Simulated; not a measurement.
# IrRu: a trial structure relaxed

Aim: relax IrRu from this start, AuCd (B19) type (Pmma, No. 51), and see where it ends.

Computed with an electronic-structure code (DFT PBE, scalar-relativistic, plane waves, PAW, unless a step's input says otherwise).

## (1) The structure to begin with

Symmetry: Pmma, No. 51, orthorhombic system. The conventional cell has a = 4.356 Å, b = 2.883 Å, c = 4.448 Å, α = 90.00°, β = 90.00°, γ = 90.00°. Ru (site symmetry mm2) has 8 Ir at 2.65 to 2.67 Å and 4 Ru at 2.75 to 2.88 Å as nearest neighbours. Around Ir (site symmetry mm2) lie 8 Ru at 2.65 to 2.67 Å and 4 Ir at 2.74 to 2.88 Å.

Coordinates:

```xyz
4
Lattice="4.3560 0.0000 0.0000 0.0000 2.8827 0.0000 0.0000 0.0000 4.4475" Properties=species:S:1:pos:R:3 pbc="T T T"
Ru    3.2670    1.4413    0.8361
Ru    1.0890    1.4413    3.6114
Ir    3.2670    0.0000    3.0555
Ir    1.0890    0.0000    1.3921
```

## (2) A first look at the start

Contents of input.yaml:

```yaml
crystal:
  lattice:
    - [4.3560343793, 0.0, 0.0]
    - [0.0, 2.8826698098, 0.0]
    - [0.0, 0.0, 4.4475477066]
  atoms:
    - { symbol: Ru, position: [0.75, 0.5, 0.188] }
    - { symbol: Ru, position: [0.25, 0.5, 0.812] }
    - { symbol: Ir, position: [0.75, 0.0, 0.687] }
    - { symbol: Ir, position: [0.25, 0.0, 0.313] }
basis:
  ecutwfc: 420
kpoints:
  mp_grid: { grid: [4, 6, 4] }
hamiltonian:
  xc: pbe
scf:
  occupations: { method: gaussian, width: 0.1 }
  lower_state_search: "off"
output:
  forces: true
  stress: true
  eigenvalues: true
```

The run is started by

```sh
$ dft run input.yaml --threads 1 --pin off --max-ram 2560MiB --backend cpu --events-out ev --progress --plain --runs-dir out
```

The program printed, shortened:

```text
Warning: RAYON_NUM_THREADS=1 ignored (pool sized by the plan → 1); use --threads N
[...]
Pseudopotentials: kind: paw
Pseudopotential: Ru, paw, valence charge 16, recommended cutoff 420 eV (normal), Ru.paw
Pseudopotential: Ir, paw, valence charge 17, recommended cutoff 420 eV (normal), Ir.paw
Functional definition: PBE
[...]
Crystal: 4 atoms, lattice volume = 55.848 Å³
Basis set: ecut = 420 eV, 1097 PW (Γ), exchange–correlation on 60×40×60 points (8 copies of the dense FFT grid, shifted against one another)
Bands: 40, of which v1, the nominal top of the filled ones, is band 33 counted from 1 (32 counted from 0)
Symmetry: 8 space group operations
Space group: Pmma (ITA 51), of the structure as read, at distance tolerance 3.8e-5 Å
k-points: 36 of 96
[...]
SCF iter   1: F=—  HF=-35627.518814 eV  |F-HF|=—  |Δ(HF+E_count)|=         —  Δρ=7.61e-3  dr2=8.92e-3  ethr=1.77e-3  ⟨swp⟩=5.2  Hψ=4675  notcnv=0
[...]
SCF iter   6: F=-35627.526749 eV  HF=-35627.526749 eV  |F-HF|=7.79e-9  |Δ(HF+E_count)|=   3.95e-8  Δρ=4.22e-6  dr2=1.45e-8  ethr=1.52e-10  ⟨swp⟩=6.5  Hψ=5058  notcnv=0
[...]
SCF converged after 6 iterations
Free energy (F): -35627.526749 eV
[...]
E sigma→0 (E₀):  -35627.513696 eV
Entropy (-TS):   -0.026107 eV (-6.527 meV/atom)
Fermi energy:    24.522381 eV
[...]
--- Forces (eV/Å), atoms counted from 1 ---
  atom   1  Ru     0.00000000     0.00000000    -1.35990862
  atom   2  Ru     0.00000000     0.00000000     1.35990862
  atom   3  Ir     0.00000000     0.00000000    -0.99541203
  atom   4  Ir     0.00000000     0.00000000     0.99541203
[...]
--- Stress (GPa, compression-positive) ---
        3.324037       0.000000       0.000000
        0.000000      -7.351333       0.000000
        0.000000       0.000000      25.649779
  P = ⅓ Tr σ = 7.2075 GPa (72.075 kbar)
--- Band table (eV; the first three rows and the last of 36) ---
[...]
```

It took 1.6 s on 1 thread of Intel Xeon 6975P-C (Granite Rapids), shared host; peak memory 0.38 GiB.

Read-out: pressure 7.2 GPa, largest force 1.36 eV/Å, gap on this mesh none (metal). With stress or forces this large, a rough relaxation on a coarse mesh goes ahead of the careful one.

## (3) A loose first relaxation

input.yaml, as its differences from that of step 2:

```diff
@@ -23 +23,6 @@
   eigenvalues: true
+relax:
+  adjacent_minimum: "off"
+  f_tol: 0.04
+  max_steps: 70
+  cell: { stress_tol: 0.4 }
```

The run is started by

```sh
$ dft run input.yaml --threads 1 --pin off --max-ram 2560MiB --backend cpu --events-out ev --progress --plain --runs-dir out
```

The program printed:

```text
Warning: RAYON_NUM_THREADS=1 ignored (pool sized by the plan → 1); use --threads N
Engine: dft, x86_64-unknown-linux-gnu
Pseudopotentials: kind: paw
Pseudopotential: Ru, paw, valence charge 16, recommended cutoff 420 eV (normal), Ru.paw
Pseudopotential: Ir, paw, valence charge 17, recommended cutoff 420 eV (normal), Ir.paw
Functional definition: PBE
  parameter kappa = 0.804
  parameter beta = 0.06672455060314922
  exchange = pbe_x(kappa = kappa, mu = beta*pi^2/3)
  correlation = pbe_c(beta = beta)
Crystal: 4 atoms, lattice volume = 55.848 Å³
Basis set: ecut = 420 eV, 1097 PW (Γ), exchange–correlation on 60×40×60 points (8 copies of the dense FFT grid, shifted against one another)
Bands: 40, of which v1, the nominal top of the filled ones, is band 33 counted from 1 (32 counted from 0)
Symmetry: 8 space group operations
Space group: Pmma (ITA 51), of the structure as read, at distance tolerance 3.8e-5 Å
k-points: 36 of 96
Non-local potential: Ru, projectors of the file, l = 0: 3, l = 1: 2, l = 2: 2, l = 3: 1
Non-local potential: Ir, projectors of the file, l = 0: 3, l = 1: 2, l = 2: 2, l = 3: 1
PAW form: soft (Blöchl's): semilocal exchange-correlation on the pseudo side does not see the compensation charge
PAW one-centre angular grid: Ru, 590 points (default); XC on 64 Gauss nodes
PAW one-centre angular grid: Ir, 590 points (default); XC on 64 Gauss nodes
Initial density: superposition of atomic densities (neutral atoms: chi_scale 0, normalization atom), corrected by the library's trained network
Initial wavefunctions: pseudopotential atomic-orbital guess
Functional: x = pbe(κ = 0.804, μ = 0.2195149727645171), c = pbe(β = 0.06672455060314922)
SCF iter   1: F=—  HF=-35627.518813 eV  |F-HF|=—  |Δ(HF+E_count)|=         —  Δρ=7.61e-3  dr2=8.92e-3  ethr=1.77e-3  ⟨swp⟩=5.2  Hψ=4675  notcnv=0
preconditioner: auto → Kerker (q_TF=auto, 2.805 Å⁻¹)  [metal: Δε(μ)=0.016 eV  Ē_g=6.017 eV  σ=0.100 eV  W_gap=0.09  n_scr=18 (ndim 8)  ℏωp=29.0 eV  f_vac=0.000  D(μ)=5.10/eV (n_scr^D=66)]
SCF iter   2: F=—  HF=-35627.524610 eV  |F-HF|=—  |Δ(HF+E_count)|=   5.80e-3  Δρ=4.25e-3  dr2=2.71e-3  ethr=1.35e-5  ⟨swp⟩=2.1  Hψ=2724  notcnv=0
SCF iter   3: F=—  HF=-35627.526702 eV  |F-HF|=—  |Δ(HF+E_count)|=   2.09e-3  Δρ=4.42e-4  dr2=3.96e-5  ethr=4.11e-6  ⟨swp⟩=2.0  Hψ=1960  notcnv=0
SCF iter   4: F=—  HF=-35627.526749 eV  |F-HF|=—  |Δ(HF+E_count)|=   4.65e-5  Δρ=7.12e-5  dr2=2.53e-6  ethr=6.00e-8  ⟨swp⟩=2.0  Hψ=2420  notcnv=0
SCF iter   5: F=—  HF=-35627.526749 eV  |F-HF|=—  |Δ(HF+E_count)|=   3.40e-7  Δρ=1.79e-5  dr2=2.54e-7  ethr=3.83e-9  ⟨swp⟩=2.3  Hψ=1892  notcnv=0
SCF iter   6: F=-35627.526749 eV  HF=-35627.526749 eV  |F-HF|=7.80e-9  |Δ(HF+E_count)|=   3.95e-8  Δρ=4.22e-6  dr2=1.46e-8  ethr=1.52e-10  ⟨swp⟩=6.5  Hψ=5058  notcnv=0
SCF 1 converged in 6 iterations: F = -35627.526749 eV  dr2 = 1.46e-8
relax step   1: F+E_penalty+E_count = -35627.52674906 eV  Δ(F+E_penalty+E_count) = +0.000e0 eV  max|allowed force component| = 1.360e0 eV/Å  Δτ_max = 0.0000 Å  P = +7.207 GPa  Ω = 55.848 Å³  (6 SCF iters, dr2 threshold 1.00e-7 eV, accepted)
Crystal: 4 atoms, lattice volume = 57.300 Å³
Basis set: ecut = 420 eV, 1117 PW (Γ), exchange–correlation on 60×40×60 points (8 copies of the dense FFT grid, shifted against one another)
Initial density: handed on by an earlier stage of this run
Initial wavefunctions: those handed on with the density
iter 1 solved again at ethr=1.41e-4 eV; its pass at ethr=3.10e-3 eV (dr2=9.34e-2 eV) is discarded
SCF iter   1: F=—  HF=-35628.073336 eV  |F-HF|=—  |Δ(HF+E_count)|=         —  Δρ=1.49e-2  dr2=9.41e-2  ethr=1.41e-4  ⟨swp⟩=1.0  Hψ=6931  notcnv=0
preconditioner: auto → Kerker (q_TF=auto, 2.793 Å⁻¹)  [metal: Δε(μ)=0.021 eV  Ē_g=5.855 eV  σ=0.100 eV  W_gap=0.12  n_scr=20 (ndim 8)  ℏωp=28.6 eV  f_vac=0.000  D(μ)=5.45/eV (n_scr^D=68)]
SCF iter   2: F=—  HF=-35628.055151 eV  |F-HF|=—  |Δ(HF+E_count)|=   1.82e-2  Δρ=8.88e-3  dr2=3.42e-2  ethr=1.41e-4  ⟨swp⟩=1.0  Hψ=1440  notcnv=0
SCF iter   3: F=—  HF=-35628.045590 eV  |F-HF|=—  |Δ(HF+E_count)|=   9.56e-3  Δρ=1.30e-3  dr2=3.45e-4  ethr=5.18e-5  ⟨swp⟩=2.0  Hψ=2103  notcnv=0
SCF iter   4: F=—  HF=-35628.045492 eV  |F-HF|=—  |Δ(HF+E_count)|=   9.72e-5  Δρ=2.21e-4  dr2=1.52e-5  ethr=5.22e-7  ⟨swp⟩=2.1  Hψ=2114  notcnv=0
SCF iter   5: F=—  HF=-35628.045494 eV  |F-HF|=—  |Δ(HF+E_count)|=   1.83e-6  Δρ=6.51e-5  dr2=1.29e-6  ethr=2.30e-8  ⟨swp⟩=2.2  Hψ=2035  notcnv=0
SCF iter   6: F=-35628.045494 eV  HF=-35628.045494 eV  |F-HF|=3.53e-9  |Δ(HF+E_count)|=   1.96e-7  Δρ=1.16e-5  dr2=5.40e-8  ethr=6.06e-10  ⟨swp⟩=5.1  Hψ=5831  notcnv=0
SCF 2 converged in 6 iterations: F = -35628.045494 eV  dr2 = 5.40e-8
relax step   2: F+E_penalty+E_count = -35628.04549449 eV  Δ(F+E_penalty+E_count) = -5.187e-1 eV  max|allowed force component| = 2.844e-1 eV/Å  Δτ_max = 0.1064 Å  P = -3.636 GPa  Ω = 57.300 Å³  energy of the carried Pulay correction = -7.136e-4 eV  (6 SCF iters, dr2 threshold 4.00e-7 eV, accepted)
Crystal: 4 atoms, lattice volume = 56.310 Å³
Basis set: ecut = 420 eV, 1105 PW (Γ), exchange–correlation on 60×40×60 points (8 copies of the dense FFT grid, shifted against one another)
iter 1 solved again at ethr=9.79e-6 eV; its pass at ethr=3.10e-3 eV (dr2=6.46e-3 eV) is discarded
SCF iter   1: F=—  HF=-35628.091104 eV  |F-HF|=—  |Δ(HF+E_count)|=         —  Δρ=4.15e-3  dr2=6.19e-3  ethr=9.79e-6  ⟨swp⟩=2.0  Hψ=7289  notcnv=0
preconditioner: auto → Kerker (q_TF=auto, 2.801 Å⁻¹)  [metal: Δε(μ)=0.035 eV  Ē_g=5.990 eV  σ=0.100 eV  W_gap=0.20  n_scr=20 (ndim 8)  ℏωp=28.9 eV  f_vac=0.000  D(μ)=5.60/eV (n_scr^D=68)]
SCF iter   2: F=—  HF=-35628.090276 eV  |F-HF|=—  |Δ(HF+E_count)|=   8.28e-4  Δρ=2.06e-3  dr2=1.64e-3  ethr=9.38e-6  ⟨swp⟩=1.0  Hψ=1440  notcnv=0
SCF iter   3: F=—  HF=-35628.090011 eV  |F-HF|=—  |Δ(HF+E_count)|=   2.66e-4  Δρ=3.53e-4  dr2=6.15e-5  ethr=2.48e-6  ⟨swp⟩=1.6  Hψ=1622  notcnv=0
SCF iter   4: F=—  HF=-35628.089855 eV  |F-HF|=—  |Δ(HF+E_count)|=   1.55e-4  Δρ=6.12e-5  dr2=1.42e-6  ethr=9.32e-8  ⟨swp⟩=2.1  Hψ=1934  notcnv=0
iter 5 did not close the SCF: its close was put off for the readings that it lacked (scf_convergence_deferred on its scf_iter line)
SCF iter   5: F=-35628.089855 eV  HF=-35628.089855 eV  |F-HF|=3.82e-8  |Δ(HF+E_count)|=   1.07e-7  Δρ=1.35e-5  dr2=7.99e-8  ethr=2.15e-9  ⟨swp⟩=2.1  Hψ=2191  notcnv=0
SCF iter   6: F=-35628.089855 eV  HF=-35628.089855 eV  |F-HF|=5.33e-9  |Δ(HF+E_count)|=   9.21e-9  Δρ=3.56e-6  dr2=9.80e-9  ethr=1.21e-10  ⟨swp⟩=1.8  Hψ=4387  notcnv=0
SCF 3 converged in 6 iterations: F = -35628.089855 eV  dr2 = 9.80e-9
relax step   3: F+E_penalty+E_count = -35628.08985527 eV  Δ(F+E_penalty+E_count) = -4.436e-2 eV  max|allowed force component| = 5.604e-2 eV/Å  Δτ_max = 0.0057 Å  P = +1.625 GPa  Ω = 56.310 Å³  energy of the carried Pulay correction = -2.290e-4 eV  (6 SCF iters, dr2 threshold 4.00e-7 eV, accepted)
Crystal: 4 atoms, lattice volume = 56.600 Å³
Basis set: ecut = 420 eV, 1121 PW (Γ), exchange–correlation on 60×40×60 points (8 copies of the dense FFT grid, shifted against one another)
iter 1 solved again at ethr=1.31e-6 eV; its pass at ethr=3.10e-3 eV (dr2=8.65e-4 eV) is discarded
SCF iter   1: F=—  HF=-35628.094452 eV  |F-HF|=—  |Δ(HF+E_count)|=         —  Δρ=1.03e-3  dr2=8.47e-4  ethr=1.31e-6  ⟨swp⟩=2.0  Hψ=6993  notcnv=0
preconditioner: auto → Kerker (q_TF=auto, 2.799 Å⁻¹)  [metal: Δε(μ)=0.045 eV  Ē_g=5.943 eV  σ=0.100 eV  W_gap=0.25  n_scr=20 (ndim 8)  ℏωp=28.8 eV  f_vac=0.000  D(μ)=5.60/eV (n_scr^D=68)]
SCF iter   2: F=—  HF=-35628.094392 eV  |F-HF|=—  |Δ(HF+E_count)|=   5.99e-5  Δρ=5.38e-4  dr2=2.54e-4  ethr=1.28e-6  ⟨swp⟩=1.0  Hψ=1440  notcnv=0
SCF iter   3: F=—  HF=-35628.094216 eV  |F-HF|=—  |Δ(HF+E_count)|=   1.76e-4  Δρ=7.97e-5  dr2=5.19e-6  ethr=3.85e-7  ⟨swp⟩=1.0  Hψ=1441  notcnv=0
iter 4 did not close the SCF: its close was put off for the readings that it lacked (scf_convergence_deferred on its scf_iter line)
SCF iter   4: F=-35628.094215 eV  HF=-35628.094215 eV  |F-HF|=4.06e-8  |Δ(HF+E_count)|=   7.33e-7  Δρ=1.49e-5  dr2=1.01e-7  ethr=7.87e-9  ⟨swp⟩=2.1  Hψ=2017  notcnv=0
iter 5 did not close the SCF: its close was put off for the readings that it lacked (scf_convergence_deferred on its scf_iter line)
SCF iter   5: F=-35628.094215 eV  HF=-35628.094215 eV  |F-HF|=4.77e-9  |Δ(HF+E_count)|=   8.21e-9  Δρ=3.20e-6  dr2=7.64e-9  ethr=1.53e-10  ⟨swp⟩=2.2  Hψ=2198  notcnv=0
SCF iter   6: F=-35628.094215 eV  HF=-35628.094215 eV  |F-HF|=2.33e-10  |Δ(HF+E_count)|=  9.24e-10  Δρ=9.22e-7  dr2=5.36e-10  ethr=1.16e-11  ⟨swp⟩=1.8  Hψ=3968  notcnv=0
SCF 4 converged in 6 iterations: F = -35628.094215 eV  dr2 = 5.36e-10
relax step   4: F+E_penalty+E_count = -35628.09421523 eV  Δ(F+E_penalty+E_count) = -4.360e-3 eV  max|allowed force component| = 2.979e-2 eV/Å  Δτ_max = 0.0019 Å  P = -0.039 GPa  Ω = 56.600 Å³  energy of the carried Pulay correction = -3.721e-4 eV  (6 SCF iters, dr2 threshold 4.00e-7 eV, accepted)
Basis set: ecut = 420 eV, 1121 PW (Γ), exchange–correlation on 60×40×64 points (8 copies of the dense FFT grid, shifted against one another)
Initial wavefunctions: pseudopotential atomic-orbital guess (no wavefunctions were taken with the density)
iter 1 solved again at ethr=4.08e-8 eV; its pass at ethr=3.10e-3 eV (dr2=2.69e-5 eV) is discarded
SCF iter   1: F=—  HF=-35628.094387 eV  |F-HF|=—  |Δ(HF+E_count)|=         —  Δρ=4.51e-4  dr2=4.70e-6  ethr=4.08e-8  ⟨swp⟩=3.1  Hψ=8729  notcnv=0
preconditioner: auto → Kerker (q_TF=auto, 2.799 Å⁻¹)  [metal: Δε(μ)=0.042 eV  Ē_g=5.944 eV  σ=0.100 eV  W_gap=0.23  n_scr=20 (ndim 8)  ℏωp=28.8 eV  f_vac=0.000  D(μ)=5.59/eV (n_scr^D=68)]
SCF iter   2: F=—  HF=-35628.094511 eV  |F-HF|=—  |Δ(HF+E_count)|=   1.23e-4  Δρ=2.28e-4  dr2=1.12e-6  ethr=7.12e-9  ⟨swp⟩=1.0  Hψ=1440  notcnv=0
SCF iter   3: F=—  HF=-35628.094551 eV  |F-HF|=—  |Δ(HF+E_count)|=   4.04e-5  Δρ=1.20e-5  dr2=1.38e-8  ethr=1.70e-9  ⟨swp⟩=1.8  Hψ=1885  notcnv=0
iter 4 did not close the SCF: its close was put off for the readings that it lacked (scf_convergence_deferred on its scf_iter line)
SCF iter   4: F=-35628.094551 eV  HF=-35628.094551 eV  |F-HF|=2.40e-10  |Δ(HF+E_count)|=   7.23e-8  Δρ=1.18e-6  dr2=1.37e-10  ethr=2.09e-11  ⟨swp⟩=2.6  Hψ=2543  notcnv=0
iter 5 did not close the SCF: its close was put off for the readings that it lacked (scf_convergence_deferred on its scf_iter line)
SCF iter   5: F=-35628.094551 eV  HF=-35628.094551 eV  |F-HF|=0.00e0  |Δ(HF+E_count)|=  2.55e-10  Δρ=1.61e-7  dr2=7.49e-12  ethr=1.00e-12  ⟨swp⟩=1.2  Hψ=1447  notcnv=0
SCF iter   6: F=-35628.094551 eV  HF=-35628.094551 eV  |F-HF|=2.18e-11  |Δ(HF+E_count)|=  7.28e-12  Δρ=2.72e-8  dr2=3.53e-13  ethr=1.00e-12  ⟨swp⟩=1.9  Hψ=3250  notcnv=0
SCF 5 converged in 6 iterations: F = -35628.094551 eV  dr2 = 3.53e-13
relax step   5: F+E_penalty+E_count = -35628.09455117 eV  Δ(F+E_penalty+E_count) = -3.359e-4 eV  max|allowed force component| = 2.963e-2 eV/Å  Δτ_max = 0.0000 Å  P = -0.008 GPa  Ω = 56.600 Å³  stress off target by 2.57e-1 GPa  SCF on the basis re-selected at this cell (its energy is not comparable with the rows above)  (6 SCF iters)
basis re-selected at this cell: Δ(F+E_penalty+E_count) = -3.359e-4 eV, ΔP = +0.031 GPa vs the last step (what re-selecting the basis moved, of the pressure what is left beyond the Pulay correction that the steps carried, after the strain that the cell walked since its last selection, with what the two solves' SCF thresholds leave and, on support functions, any second-order correction that the steps lacked; it is no measure of the basis error at this ecutwfc). The dense FFT grid was sized anew with the basis: this SCF ran on 30×20×32 points, the steps before it on 30×20×30, so part of this shift can come from that change (see relax.cell in the input reference). This SCF's stress stands 2.57e-1 GPa from its target on what of the cell is left free (relax.cell.stress_tol is 4.00e-1 GPa) and its largest allowed force component is 2.96e-2 eV/Å (relax.f_tol is 4.00e-2 eV/Å): within both
SCF converged after 6 iterations
Free energy (F): -35628.094551 eV
Harris-Foulkes:  -35628.094551 eV  (|F-HF|=2.18e-11)
Internal energy: -35628.066591 eV  (E = F + TS)
E sigma→0 (E₀):  -35628.080571 eV
Entropy (-TS):   -0.027960 eV (-6.990 meV/atom)
Fermi energy:    24.149167 eV
--- Per-component energies (eV) ---
  E_band       = -308.202397
  E_kinetic    = 2271.211969
  E_local      = -4735.078399  (includes V_loc(G=0)·N_el)
  E_nonlocal   = 831.492228
  E_hartree    = 1654.299326
  E_xc         = -916.423018
  E_vxc        = -1077.855150  (∫ρ·V_xc dr)
  E_paw        = -25367.978756  (= ΣΔE_a)
  E_vpaw       = -906.571484  (= ΣTr[D̂ρ^β])
  E_aug_tail   = -0.000215  (compensation charges beyond the density's cutoff)
  E_ewald      = -9365.589726
  E_smearing   = -0.027960  (= −TS)
  E_closure    = 0.000000  (closes the sum)
  Σ components = -35628.094551   (vs F -35628.094551, Δ=0.00e0)
--- Forces (eV/Å), atoms counted from 1 ---
  atom   1  Ru     0.00000000     0.00000000    -0.02610470
  atom   2  Ru     0.00000000     0.00000000     0.02610470
  atom   3  Ir     0.00000000     0.00000000     0.02962973
  atom   4  Ir     0.00000000     0.00000000    -0.02962973
  max |Σ_I F_I| component: 0.00e0 eV/Å
--- Stress (GPa, compression-positive) ---
       -0.233179       0.000000       0.000000
        0.000000      -0.047287       0.000000
        0.000000       0.000000       0.257131
  P = ⅓ Tr σ = -0.0078 GPa (-0.078 kbar)
--- Band table (eV; the first three rows and the last of 36) ---
  k-point 0: bands = ["-68.5789", "-68.5540", "-49.0563", "-48.9938", "-25.6340", "-25.5138", "-25.3813", "-25.3464", "-25.2452", "-25.2023", "-19.2147", "-19.0910", "-18.9310", "-18.8576", "-18.7795", "-18.7312", "14.5174", "16.9889", "17.4180", "17.9106", "18.0407", "20.5218", "20.9171", "21.0433", "21.0544", "21.3854", "21.5892", "21.6464", "21.7596", "22.0688", "22.2022", "22.2358", "24.4485", "24.8084", "24.8733", "25.1188", "25.5547", "25.5691", "27.5609", "29.0851"]
  k-point 1: bands = ["-68.5788", "-68.5540", "-49.0564", "-48.9940", "-25.6313", "-25.5067", "-25.3777", "-25.3490", "-25.2441", "-25.2030", "-19.2155", "-19.0982", "-18.9445", "-18.8571", "-18.7814", "-18.7307", "15.0557", "17.2593", "17.6749", "17.9397", "18.4569", "20.2407", "20.7079", "20.8939", "21.3626", "21.3832", "21.4787", "21.5917", "21.7056", "21.8704", "21.8967", "22.0174", "22.6567", "24.3465", "24.7318", "24.9972", "25.0094", "25.5154", "27.6016", "31.8978"]
  k-point 2: bands = ["-68.5788", "-68.5541", "-49.0565", "-48.9941", "-25.6286", "-25.4995", "-25.3741", "-25.3517", "-25.2429", "-25.2037", "-19.2164", "-19.1054", "-18.9581", "-18.8565", "-18.7833", "-18.7303", "16.0221", "16.9277", "18.1414", "18.1480", "19.3957", "19.6696", "20.0404", "20.2388", "21.0966", "21.1329", "21.2486", "21.3188", "21.9261", "22.0538", "22.4746", "22.7372", "22.7529", "23.1279", "23.2233", "23.4046", "25.2941", "25.3586", "30.5531", "31.0085"]
  k-point 35: bands = ["-68.5481", "-68.5481", "-48.9818", "-48.9818", "-25.5941", "-25.5941", "-25.5531", "-25.5531", "-25.3022", "-25.3022", "-19.1780", "-19.1780", "-19.1292", "-19.1292", "-18.8430", "-18.8430", "17.2598", "17.2598", "17.3898", "17.3898", "19.0051", "19.0051", "19.0302", "19.0302", "22.3897", "22.3897", "22.7126", "22.7126", "23.7627", "23.7627", "23.9611", "23.9611", "25.3158", "25.3158", "25.4004", "25.4004", "26.6842", "26.6842", "26.7921", "26.7921"]
--- Relaxed structure (4 steps of the walk, 4 accepted, 1 SCFs on fresh bases) ---
  F+E_penalty+E_count = -35628.09455117 eV   max|allowed force component| = 2.963e-2 eV/Å   (the final SCF, on the basis selected at the relaxed cell)
  cell:  # Å, volume = 56.6004 Å³
    - [4.348165024254631, 0.0, 0.0]
    - [0.0, 2.7495400216715025, 0.0]
    - [0.0, 0.0, 4.734274240025301]
  atoms:
    - { symbol: Ru, position: [0.75, 0.5, 0.16409537065685906] }
    - { symbol: Ru, position: [0.25, 0.5, 0.835904629343141] }
    - { symbol: Ir, position: [0.75, 0.0, 0.6676805589946784] }
    - { symbol: Ir, position: [0.25, 0.0, 0.3323194410053217] }
```

Wall time 9.9 s (1 thread of Intel Xeon 6975P-C (Granite Rapids), shared host); peak memory 0.41 GiB.

The steps of the relaxation:

```
step  E - E(step 1) (eV/cell)  largest force component (eV/Å)  pressure (GPa)  volume (Å³)
   1                   0.0000                          1.3599            7.21        55.85
   2                  -0.5187                          0.2844           -3.64        57.30
   3                  -0.5631                          0.0560            1.62        56.31
   4                  -0.5675                          0.0298           -0.04        56.60
   5                  -0.5678                          0.0296           -0.01        56.60
```

Step 1 is the start. Step 5 repeats the geometry before it on a plane-wave basis chosen anew for that cell, so its energy need not be comparable with the rows above.

|  | before | after | change |
| --- | --- | --- | --- |
| a (Å) | 4.356 | 4.348 | -0.2 % |
| b (Å) | 2.883 | 2.750 | -4.6 % |
| c (Å) | 4.448 | 4.734 | +6.4 % |
| volume (Å³/atom) | 13.96 | 14.15 | +1.3 % |
| shortest distance (Å) | 2.646 | 2.672 | +1.0 % |
| space group (0.01 Å) | Pmma | Pmma | same |

The run keeps the 8 symmetry operations of the start, so it could not have lowered the symmetry.

(Continued in part 2 of 2.)
